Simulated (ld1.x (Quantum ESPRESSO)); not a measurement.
# A TM potential for iodine, from input to tests

Aim: build the potential from the settings below, then test how well it stands in for the atom: other configurations, scattering, ghost states and the plane-wave cutoff that it needs.

The numbers are computed with ld1.x (Quantum ESPRESSO) 7.5 (PBE, scalar-relativistic, spin-unpolarised reference atom).

### Step 1. Settings

The settings as typed:

```
element                 : iodine (I, Z = 53)
type                    : norm-conserving Troullier–Martins (Kleinman–Bylander form)
frozen core             : [Kr]
valence charge          : 17
reference configuration : 4d10 5s2 5p5
partial waves           : 5s (bound): rc 1.75 bohr; 5p (bound): rc 1.90 bohr; 4d (bound): rc 1.00 bohr
local potential         : the d channel
core correction         : not asked for
```

### Step 2. The generation run

I.in reads:

```
 &input
   title='I', zed=53., rel=1, dft='PBE', iswitch=3,
   config='[Kr] 4d10 5s2 5p5',
   nld=3, rlderiv=2.05, eminld=-6.0, emaxld=5.0, deld=0.02
 /
 &inputp
   pseudotype=2, tm=.true., lloc=2,
   nlcc=.false.,
   file_pseudopw='I.UPF', file_wfcaegen='ae.wfc', file_wfcncgen='nc.wfc', file_beta='beta', file_chi='chi'
 /
3
5S  1  0   2.00   0.00  1.75  1.75  0.0
5P  2  1   5.00   0.00  1.90  1.90  0.0
4D  3  2  10.00   0.00  1.00  1.00  0.0
 &test
   configts(1)='4d10 5s2 5p5'
 /
```

The run is started by

```
ld1.x < I.in > I.out
```

What the program wrote to I.out (without the banner and most projector matrices):

```text
     Program LD1 v.7.5
     --------------------------- All-electron run ----------------------------

     I
     scalar relativistic calculation

     atomic number is 53.00
     dft =PBE   lsd =0 sic =0 latt =0  beta=0.20 tr2=1.0E-14
     Exchange-correlation= PBE
                           (   1   4   3   4   0   0   0)
     mesh =1247 r(mesh) =  99.95380 a.u. xmin = -7.00 dx = 0.01250
     1 Ry =  13.60569312 eV, c = 137.03599908

     n l     nl                  e(Ry)          e(Ha)          e(eV)
     1 0     1S 1( 2.00)     -2424.3583     -1212.1792    -32985.0753
     2 0     2S 1( 2.00)      -374.5694      -187.2847     -5096.2757
     2 1     2P 1( 6.00)      -336.1798      -168.0899     -4573.9590
     3 0     3S 1( 2.00)       -75.5998       -37.7999     -1028.5883
     3 1     3P 1( 6.00)       -63.1611       -31.5805      -859.3504
     4 0     4S 1( 2.00)       -13.2735        -6.6367      -180.5947
     4 1     4P 1( 6.00)        -9.3762        -4.6881      -127.5694
     3 2     3D 1(10.00)       -44.5378       -22.2689      -605.9680
     4 2     4D 1(10.00)        -3.6954        -1.8477       -50.2791
     5 0     5S 1( 2.00)        -1.2794        -0.6397       -17.4072
     5 1     5P 1( 5.00)        -0.5208        -0.2604        -7.0858

     final scf error:  6.9E-15 reached in  24 iterations

     Etot =  -14232.800439 Ry,   -7116.400219 Ha, -193647.115053 eV

     Ekin =   14939.887313 Ry,    7469.943657 Ha,  203267.522078 eV
     Encl =  -34438.631382 Ry,  -17219.315691 Ha, -468561.450163 eV
     Eh   =    5627.968328 Ry,    2813.984164 Ha,   76572.409982 eV
     Exc  =    -362.024698 Ry,    -181.012349 Ha,   -4925.596949 eV

     normalization and overlap integrals

     s(1S/1S) =  1.000000  <r> =   0.0272  <r2> =    0.0010  r(max) =   0.0175
     s(2S/2S) =  1.000000  <r> =   0.1172  <r2> =    0.0162  r(max) =   0.0995
     s(2P/2P) =  1.000000  <r> =   0.1025  <r2> =    0.0128  r(max) =   0.0794
     s(3S/3S) =  1.000000  <r> =   0.3141  <r2> =    0.1127  r(max) =   0.2843
     s(3P/3P) =  1.000000  <r> =   0.3121  <r2> =    0.1130  r(max) =   0.2807
     s(4S/4S) =  1.000000  <r> =   0.7400  <r2> =    0.6185  r(max) =   0.6820
     s(4P/4P) =  1.000000  <r> =   0.7920  <r2> =    0.7147  r(max) =   0.7169
     s(3D/3D) =  1.000000  <r> =   0.2886  <r2> =    0.0986  r(max) =   0.2327
     s(4D/4D) =  1.000000  <r> =   0.9213  <r2> =    0.9944  r(max) =   0.7825
     s(5S/5S) =  1.000000  <r> =   1.9657  <r2> =    4.3827  r(max) =   1.6984
     s(5P/5P) =  1.000000  <r> =   2.4752  <r2> =    7.0926  r(max) =   2.0233

     ------------------------ End of All-electron run ------------------------

     --------------------- Generating NC pseudopotential ---------------------

      Generating local pot.: lloc=2, matching radius rcloc =   1.0000

      Wfc   5S  rcut= 1.741  Using Troullier-Martins method

      Wfc   5P  rcut= 1.877  Using Troullier-Martins method

     ------------------- End of pseudopotential generation -------------------

     [... the all-electron block is printed once more ...]


     Computing logarithmic derivative in   2.06159
     Computing logarithmic derivative in   2.06159
     Computing the partial wave expansion
     R is outside the sphere for l=    0 j= 0.00
     R is outside the sphere for l=    1 j= 0.00
       no projector for channel:   2

     ---------------------- Testing the pseudopotential ----------------------

     I
     scalar relativistic calculation

     atomic number is 53.00   valence charge is 17.00
     dft =PBE   lsd =0 sic =0 latt =0  beta=0.20 tr2=1.0E-14
     mesh =1247 r(mesh) =  99.95380 xmin = -7.00 dx = 0.01250

     n l     nl             e AE (Ry)        e PS (Ry)    De AE-PS (Ry)
     3 2     4D   1(10.00)       -3.69545       -3.69551        0.00007
     1 0     5S   1( 2.00)       -1.27940       -1.27941        0.00001
     2 1     5P   1( 5.00)       -0.52079       -0.52079        0.00000

     eps = 7.0E-15  iter = 31

     Etot =  -14232.800439 Ry,   -7116.400219 Ha, -193647.115053 eV
     Etotps =  -219.064444 Ry,    -109.532222 Ha,   -2980.523596 eV

     Ekin =     143.640657 Ry,      71.820329 Ha,    1954.330703 eV
     Encl =    -530.900103 Ry,    -265.450051 Ha,   -7223.263878 eV
     Ehrt =     183.512191 Ry,      91.756095 Ha,    2496.810549 eV
     Ecxc =     -21.799039 Ry,     -10.899519 Ha,    -296.591029 eV
     Epseu=       6.481850 Ry,       3.240925 Ha,      88.190058 eV

     ---------------------- End of pseudopotential test ----------------------
```

It took 1.7 s on 1 thread of Neoverse-V1, shared host. This counts the later configuration tests of the new file too.

Partial waves on a coarse radial grid (AE all-electron, PS pseudo):

| r (bohr) | 5p AE | 5p PS | 5s AE | 5s PS |
| --- | --- | --- | --- | --- |
| 0.095 | -0.0817 | 0.0024 | -0.1625 | 0.0163 |
| 0.190 | 0.1901 | 0.0095 | 0.2231 | 0.0338 |
| 0.285 | 0.1613 | 0.0214 | 0.2145 | 0.0536 |
| 0.380 | -0.0423 | 0.0382 | -0.0702 | 0.0770 |
| 0.475 | -0.2294 | 0.0601 | -0.3204 | 0.1057 |
| 0.570 | -0.3244 | 0.0872 | -0.4201 | 0.1413 |
| 0.665 | -0.3244 | 0.1197 | -0.3766 | 0.1853 |
| 0.760 | -0.2542 | 0.1578 | -0.2384 | 0.2392 |
| 0.855 | -0.1429 | 0.2013 | -0.0551 | 0.3036 |
| 0.950 | -0.0137 | 0.2502 | 0.1370 | 0.3779 |
| 1.045 | 0.1173 | 0.3039 | 0.3156 | 0.4596 |
| 1.140 | 0.2402 | 0.3614 | 0.4690 | 0.5444 |
| 1.235 | 0.3497 | 0.4210 | 0.5929 | 0.6264 |
| 1.330 | 0.4436 | 0.4807 | 0.6872 | 0.6992 |
| 1.425 | 0.5215 | 0.5379 | 0.7544 | 0.7575 |
| 1.520 | 0.5839 | 0.5896 | 0.7977 | 0.7981 |
| 1.615 | 0.6322 | 0.6336 | 0.8208 | 0.8208 |
| 1.710 | 0.6677 | 0.6678 | 0.8272 | 0.8272 |
| 1.805 | 0.6920 | 0.6920 | 0.8203 | 0.8203 |
| 1.900 | 0.7066 | 0.7066 | 0.8029 | 0.8029 |
| 1.995 | 0.7128 | 0.7128 | 0.7774 | 0.7774 |
| 2.090 | 0.7120 | 0.7120 | 0.7461 | 0.7461 |
| 2.185 | 0.7054 | 0.7054 | 0.7108 | 0.7108 |
| 2.280 | 0.6941 | 0.6941 | 0.6728 | 0.6728 |
| 2.375 | 0.6790 | 0.6790 | 0.6334 | 0.6334 |
| 2.470 | 0.6610 | 0.6610 | 0.5936 | 0.5936 |

### Step 3. Testing the new file in other configurations

I.test.in reads:

```
 &input
   title='I', zed=53., rel=1, dft='PBE', iswitch=2,
   config='[Kr] 4d10 5s2 5p5'
 /
 &test
   file_pseudo='I.UPF', nconf=8,
   configts(1)='4d10 5s2 5p5',
   configts(2)='4d10 5s2 5p4',
   configts(3)='4d10 5s2 5p3',
   configts(4)='4d10 5s2 5p2',
   configts(5)='4d10 5s2 5p4.5',
   configts(6)='4d10 5s2 5p1',
   configts(7)='4d10 5s1 5p5',
   configts(8)='4d9 5s2 5p6'
 /
```

The run is started by

```
ld1.x < I.test.in > I.test.out
```

I.test.out, the pseudopotential blocks:

```text
     ---------------------- Testing the pseudopotential ----------------------

     I
     scalar relativistic calculation

     atomic number is 53.00   valence charge is 17.00
     dft =PBE   lsd =0 sic =0 latt =0  beta=0.20 tr2=1.0E-14
     mesh =1247 r(mesh) =  99.95380 xmin = -7.00 dx = 0.01250

     n l     nl             e AE (Ry)        e PS (Ry)    De AE-PS (Ry)
     3 2     4D   1(10.00)       -3.69545       -3.69551        0.00007
     1 0     5S   1( 2.00)       -1.27940       -1.27941        0.00001
     2 1     5P   1( 5.00)       -0.52079       -0.52079       -0.00000

     eps = 6.8E-15  iter = 37

     Etot =  -14232.800439 Ry,   -7116.400219 Ha, -193647.115053 eV
     Etotps =  -219.064443 Ry,    -109.532221 Ha,   -2980.523580 eV

     Ekin =     143.640659 Ry,      71.820329 Ha,    1954.330721 eV
     Encl =    -530.900102 Ry,    -265.450051 Ha,   -7223.263872 eV
     Ehrt =     183.512190 Ry,      91.756095 Ha,    2496.810542 eV
     Ecxc =     -21.799038 Ry,     -10.899519 Ha,    -296.591028 eV
     Epseu=       6.481850 Ry,       3.240925 Ha,      88.190056 eV

     ---------------------- End of pseudopotential test ----------------------

     ---------------------- Testing the pseudopotential ----------------------

     I
     scalar relativistic calculation

     atomic number is 53.00   valence charge is 17.00
     dft =PBE   lsd =0 sic =0 latt =0  beta=0.20 tr2=1.0E-14
     mesh =1247 r(mesh) =  99.95380 xmin = -7.00 dx = 0.01250

     n l     nl             e AE (Ry)        e PS (Ry)    De AE-PS (Ry)
     3 2     4D   1(10.00)       -4.39627       -4.39192       -0.00436
     1 0     5S   1( 2.00)       -1.92933       -1.92876       -0.00057
     2 1     5P   1( 4.00)       -1.12812       -1.12784       -0.00028

     eps = 6.9E-15  iter = 26

     Etot =  -14231.982320 Ry,   -7115.991160 Ha, -193635.983973 eV
     Etotps =  -218.246211 Ry,    -109.123106 Ha,   -2969.390979 eV
     dEtot_ae =       0.818119 Ry
     dEtot_ps =       0.818231 Ry,   Delta E=      -0.000112 Ry

     Ekin =     143.355894 Ry,      71.677947 Ha,    1950.456307 eV
     Encl =    -519.079399 Ry,    -259.539699 Ha,   -7062.435007 eV
     Ehrt =     172.346114 Ry,      86.173057 Ha,    2344.888342 eV
     Ecxc =     -21.227957 Ry,     -10.613978 Ha,    -288.821062 eV
     Epseu=       6.359135 Ry,       3.179568 Ha,      86.520442 eV

     ---------------------- End of pseudopotential test ----------------------

     ---------------------- Testing the pseudopotential ----------------------

     I
     scalar relativistic calculation

     atomic number is 53.00   valence charge is 17.00
     dft =PBE   lsd =0 sic =0 latt =0  beta=0.20 tr2=1.0E-14
     mesh =1247 r(mesh) =  99.95380 xmin = -7.00 dx = 0.01250

     n l     nl             e AE (Ry)        e PS (Ry)    De AE-PS (Ry)
     3 2     4D   1(10.00)       -5.18798       -5.17629       -0.01169  !
     1 0     5S   1( 2.00)       -2.64620       -2.64458       -0.00162
     2 1     5P   1( 3.00)       -1.79929       -1.79839       -0.00090

     eps = 5.3E-15  iter = 28

     Etot =  -14230.523651 Ry,   -7115.261826 Ha, -193616.137782 eV
     Etotps =  -216.787705 Ry,    -108.393853 Ha,   -2949.546988 eV
     dEtot_ae =       2.276787 Ry
     dEtot_ps =       2.276738 Ry,   Delta E=       0.000050 Ry

     Ekin =     142.950263 Ry,      71.475132 Ha,    1944.937411 eV
     Encl =    -505.770772 Ry,    -252.885386 Ha,   -6881.361921 eV
     Ehrt =     160.526957 Ry,      80.263479 Ha,    2184.080516 eV
     Ecxc =     -20.585706 Ry,     -10.292853 Ha,    -280.082793 eV
     Epseu=       6.091553 Ry,       3.045776 Ha,      82.879799 eV

     ---------------------- End of pseudopotential test ----------------------

     ---------------------- Testing the pseudopotential ----------------------

     I
     scalar relativistic calculation

     atomic number is 53.00   valence charge is 17.00
     dft =PBE   lsd =0 sic =0 latt =0  beta=0.20 tr2=1.0E-14
     mesh =1247 r(mesh) =  99.95380 xmin = -7.00 dx = 0.01250

     n l     nl             e AE (Ry)        e PS (Ry)    De AE-PS (Ry)
     3 2     4D   1(10.00)       -6.05451       -6.03232       -0.02218  !
     1 0     5S   1( 2.00)       -3.41498       -3.41168       -0.00330
     2 1     5P   1( 2.00)       -2.52054       -2.51845       -0.00209

     eps = 1.4E-15  iter = 19

     Etot =  -14228.368071 Ry,   -7114.184035 Ha, -193586.809613 eV
     Etotps =  -214.632960 Ry,    -107.316480 Ha,   -2920.230193 eV
     dEtot_ae =       4.432368 Ry
     dEtot_ps =       4.431482 Ry,   Delta E=       0.000886 Ry

     Ekin =     142.442454 Ry,      71.221227 Ha,    1938.028315 eV
     Encl =    -491.250878 Ry,    -245.625439 Ha,   -6683.808694 eV
     Ehrt =     148.418910 Ry,      74.209455 Ha,    2019.342140 eV
     Ecxc =     -19.899946 Ry,      -9.949973 Ha,    -270.752561 eV
     Epseu=       5.656500 Ry,       2.828250 Ha,      76.960607 eV

     ---------------------- End of pseudopotential test ----------------------

     ---------------------- Testing the pseudopotential ----------------------

     I
     scalar relativistic calculation

     atomic number is 53.00   valence charge is 17.00
     dft =PBE   lsd =0 sic =0 latt =0  beta=0.20 tr2=1.0E-14
     mesh =1247 r(mesh) =  99.95380 xmin = -7.00 dx = 0.01250

     n l     nl             e AE (Ry)        e PS (Ry)    De AE-PS (Ry)
     3 2     4D   1(10.00)       -4.03310       -4.03130       -0.00180
     1 0     5S   1( 2.00)       -1.59469       -1.59446       -0.00023
     2 1     5P   1( 4.50)       -0.81530       -0.81519       -0.00011

     eps = 7.6E-15  iter = 35

     Etot =  -14232.467336 Ry,   -7116.233668 Ha, -193642.582957 eV
     Etotps =  -218.731271 Ry,    -109.365636 Ha,   -2975.990553 eV
     dEtot_ae =       0.333103 Ry
     dEtot_ps =       0.333171 Ry,   Delta E=      -0.000068 Ry

     Ekin =     143.514770 Ry,      71.757385 Ha,    1952.617916 eV
     Encl =    -525.199842 Ry,    -262.599921 Ha,   -7145.707884 eV
     Ehrt =     178.041412 Ry,      89.020706 Ha,    2422.376813 eV
     Ecxc =     -21.524538 Ry,     -10.762269 Ha,    -292.856265 eV
     Epseu=       6.436928 Ry,       3.218464 Ha,      87.578867 eV

     ---------------------- End of pseudopotential test ----------------------

     ---------------------- Testing the pseudopotential ----------------------

     I
     scalar relativistic calculation

     atomic number is 53.00   valence charge is 17.00
     dft =PBE   lsd =0 sic =0 latt =0  beta=0.20 tr2=1.0E-14
     mesh =1247 r(mesh) =  99.95380 xmin = -7.00 dx = 0.01250

     n l     nl             e AE (Ry)        e PS (Ry)    De AE-PS (Ry)
     3 2     4D   1(10.00)       -6.98571       -6.94962       -0.03609  !
     1 0     5S   1( 2.00)       -4.22587       -4.21987       -0.00600  !
     2 1     5P   1( 1.00)       -3.28265       -3.27835       -0.00431

     eps = 6.3E-15  iter = 31

     Etot =  -14225.470376 Ry,   -7112.735188 Ha, -193547.384469 eV
     Etotps =  -211.737540 Ry,    -105.868770 Ha,   -2880.835996 eV
     dEtot_ae =       7.330063 Ry
     dEtot_ps =       7.326902 Ry,   Delta E=       0.003160 Ry

     Ekin =     141.849136 Ry,      70.924568 Ha,    1929.955817 eV
     Encl =    -475.696183 Ry,    -237.848091 Ha,   -6472.176283 eV
     Ehrt =     136.267636 Ry,      68.133818 Ha,    1854.015643 eV
     Ecxc =     -19.193155 Ry,      -9.596577 Ha,    -261.136173 eV
     Epseu=       5.035025 Ry,       2.517512 Ha,      68.505000 eV

     ---------------------- End of pseudopotential test ----------------------

     ---------------------- Testing the pseudopotential ----------------------

     I
     scalar relativistic calculation

     atomic number is 53.00   valence charge is 17.00
     dft =PBE   lsd =0 sic =0 latt =0  beta=0.20 tr2=1.0E-14
     mesh =1247 r(mesh) =  99.95380 xmin = -7.00 dx = 0.01250

     n l     nl             e AE (Ry)        e PS (Ry)    De AE-PS (Ry)
     3 2     4D   1(10.00)       -4.49403       -4.49177       -0.00226
     1 0     5S   1( 1.00)       -1.98438       -1.98361       -0.00077
     2 1     5P   1( 5.00)       -1.17158       -1.17095       -0.00063

     eps = 9.5E-15  iter = 32

     Etot =  -14231.175313 Ry,   -7115.587657 Ha, -193625.004094 eV
     Etotps =  -217.439384 Ry,    -108.719692 Ha,   -2958.413529 eV
     dEtot_ae =       1.625126 Ry
     dEtot_ps =       1.625059 Ry,   Delta E=       0.000067 Ry

     Ekin =     144.106195 Ry,      72.053097 Ha,    1960.664665 eV
     Encl =    -517.300108 Ry,    -258.650054 Ha,   -7038.226518 eV
     Ehrt =     171.033552 Ry,      85.516776 Ha,    2327.030028 eV
     Ecxc =     -21.115459 Ry,     -10.557730 Ha,    -287.290458 eV
     Epseu=       5.836436 Ry,       2.918218 Ha,      79.408753 eV

     ---------------------- End of pseudopotential test ----------------------

     ---------------------- Testing the pseudopotential ----------------------

     I
     scalar relativistic calculation

     atomic number is 53.00   valence charge is 17.00
     dft =PBE   lsd =0 sic =0 latt =0  beta=0.20 tr2=1.0E-14
     mesh =1247 r(mesh) =  99.95380 xmin = -7.00 dx = 0.01250

     n l     nl             e AE (Ry)        e PS (Ry)    De AE-PS (Ry)
     3 2     4D   1( 9.00)       -4.16832       -4.21827        0.04994  !
     1 0     5S   1( 2.00)       -1.41343       -1.41331       -0.00012
     2 1     5P   1( 6.00)       -0.59878       -0.59524       -0.00355

     eps = 9.9E-15  iter = 24

     Etot =  -14229.429642 Ry,   -7114.714821 Ha, -193601.253019 eV
     Etotps =  -215.666487 Ry,    -107.833243 Ha,   -2934.292035 eV
     dEtot_ae =       3.370797 Ry
     dEtot_ps =       3.397956 Ry,   Delta E=      -0.027159 Ry

     Ekin =     135.929269 Ry,      67.964635 Ha,    1849.411925 eV
     Encl =    -516.521834 Ry,    -258.260917 Ha,   -7027.637562 eV
     Ehrt =     177.654765 Ry,      88.827383 Ha,    2417.116221 eV
     Ecxc =     -21.079707 Ry,     -10.539853 Ha,    -286.804024 eV
     Epseu=       8.351019 Ry,       4.175510 Ha,     113.621405 eV

     ---------------------- End of pseudopotential test ----------------------
```

The tests as a table, with energies relative to 4d10 5s2 5p5.

```csv
valence configuration,charge,ΔE all-electron (eV),error AE − PS (meV)
4d10 5s2 5p4,+1,11.131,-1.5
4d10 5s2 5p3,+2,30.977,+0.7
4d10 5s2 5p2,+3,60.305,+12
4d10 5s2 5p4.5,+0.5,4.532,-0.9
4d10 5s2 5p1,+4,99.731,+43
4d10 5s1 5p5,+1,22.111,+0.9
4d9 5s2 5p6,0,45.862,-370
```

### Step 4. Does it scatter like the atom?

Taken from the files of the generation run. The phase is arctan(r·u′/u) with u = r·R, unwrapped, with energies in Ry. A pole is an energy at which the radial function vanishes at the test radius. The pseudo phase is shifted by a multiple of π to meet the all-electron one at the reference energy. Levels narrower than the energy grid can be missing from the poles. The last column is the largest difference on the grid between −1 and +1 Ry.

| channel | radius (bohr) | reference (Ry) | poles AE | poles PS | window around the reference with phases within 0.05 rad (Ry) | largest difference near zero (rad) |
| --- | --- | --- | --- | --- | --- | --- |
| s | 2.06 | -1.28 | 1.52 | 1.30 | below 2.7 | 0.012 |
| p | 2.06 | -0.52 | 3.41 | 3.16 | the whole range | 0.005 |
| d | 2.06 | -3.70 | -3.56 | -3.56 | the whole range | 0.002 |

Phases (rad) along the scan:

```csv
E (Ry),s AE,s PS,d AE,d PS
-6.00,1.317,1.314,1.353,1.353
-5.48,1.296,1.293,1.336,1.336
-4.96,1.269,1.266,1.310,1.310
-4.44,1.233,1.230,1.255,1.255
-3.92,1.183,1.179,0.825,0.825
-3.40,1.106,1.101,-1.665,-1.665
-2.88,0.976,0.970,-1.765,-1.765
-2.36,0.715,0.708,-1.810,-1.810
-1.84,0.125,0.120,-1.848,-1.848
-1.32,-0.686,-0.686,-1.889,-1.889
-0.80,-1.126,-1.128,-1.939,-1.940
-0.28,-1.325,-1.330,-2.008,-2.009
0.24,-1.434,-1.442,-2.112,-2.112
0.76,-1.502,-1.514,-2.285,-2.287
1.28,-1.552,-1.569,-2.609,-2.613
1.80,-1.590,-1.615,-3.192,-3.199
2.32,-1.623,-1.660,-3.813,-3.819
2.84,-1.653,-1.710,-4.177,-4.181
3.36,-1.682,-1.780,-4.369,-4.372
3.88,-1.712,-1.906,-4.481,-4.484
4.40,-1.745,-2.279,-4.555,-4.557
4.92,-1.784,-3.760,-4.607,-4.609
```

### Step 5. Cutoff and ghost test in a Bessel basis

A separate test, outside the generator: the pseudo-atom's Hamiltonian at the reference potential is diagonalised in spherical Bessel functions j_l(qr) that vanish at 20 bohr, with q² up to the cutoff.

All-electron valence levels (Ry): 5s -1.2794, 5p -0.5208, 4d -3.6955. The lowest levels of each channel (Ry) by cutoff; the last column sums, over occupied levels, occupation times the distance from the level at 400 Ry. A positive value at high cutoff is not a bound level.

| cutoff (Ry) | s #1 | s #2 | p #1 | p #2 | d #1 | f #1 | Σ f·Δε (mRy) |
| --- | --- | --- | --- | --- | --- | --- | --- |
| 8 | -1.9708 | -1.0513 | -0.5104 | 0.0271 | -0.1478 | 0.1154 | 35985.4 |
| 21 | -12.8588 | -1.2691 | -0.5217 | 0.0270 | -1.4311 | 0.1154 | 22669.2 |
| 45 | -18.8512 | -1.2791 | -5.6667 | -0.5207 | -3.0681 | 0.1154 | 6275.3 |
| 80 | -19.4834 | -1.2794 | -6.9616 | -0.5208 | -3.6449 | 0.1154 | 505.9 |
| 120 | -19.4959 | -1.2794 | -7.0414 | -0.5208 | -3.6945 | 0.1154 | 9.9 |
| 140 | -19.4968 | -1.2794 | -7.0417 | -0.5208 | -3.6953 | 0.1154 | 2.0 |
| 200 | -19.4984 | -1.2794 | -7.0424 | -0.5208 | -3.6954 | 0.1154 | 0.9 |
| 260 | -19.4986 | -1.2794 | -7.0427 | -0.5208 | -3.6955 | 0.1154 | 0.1 |
| 400 | -19.4986 | -1.2794 | -7.0427 | -0.5208 | -3.6955 | 0.1154 | 0.0 |

The sum stays within 10 mRy from 120 Ry and within 1 mRy from 200 Ry. The sum leaves out empty levels, which can need more. Ghost test: ghost states, bound below the all-electron valence or empty levels of the same l: s at -265.3 eV, p at -95.8 eV.

### Step 6. What came out

```
                                                quantity                            value
               cutoffs for 10 and 1 mRy, occupied levels                120 Ry and 200 Ry
                                            bound ghosts  s at -265.29 eV, p at -95.82 eV
                            largest test error (AE − PS)        -370 meV, for 4d9 5s2 5p6
largest phase difference near zero energy, channels read                        0.012 rad
```

**Reading.** A bound ghost (s, p) makes it unfit for use: electrons can fall into a state that the atom doesn't have. By total energies transferability is poor: the largest error is 370 meV on 45.9 eV, for 4d9 5s2 5p6. That test lies far up in energy; among those under 40 eV, nearer to bonding, the largest error is 1.5 meV. By its cutoff, 120 Ry for the looser tolerance, it is hard. The slowest occupied level is 4d: taken alone it needs 120 Ry to come within 1 mRy, against 40 Ry for 5s. Near zero energy the phases of the channels with partial waves agree within 0.012 rad. All of this concerns the isolated atom, not yet a solid.
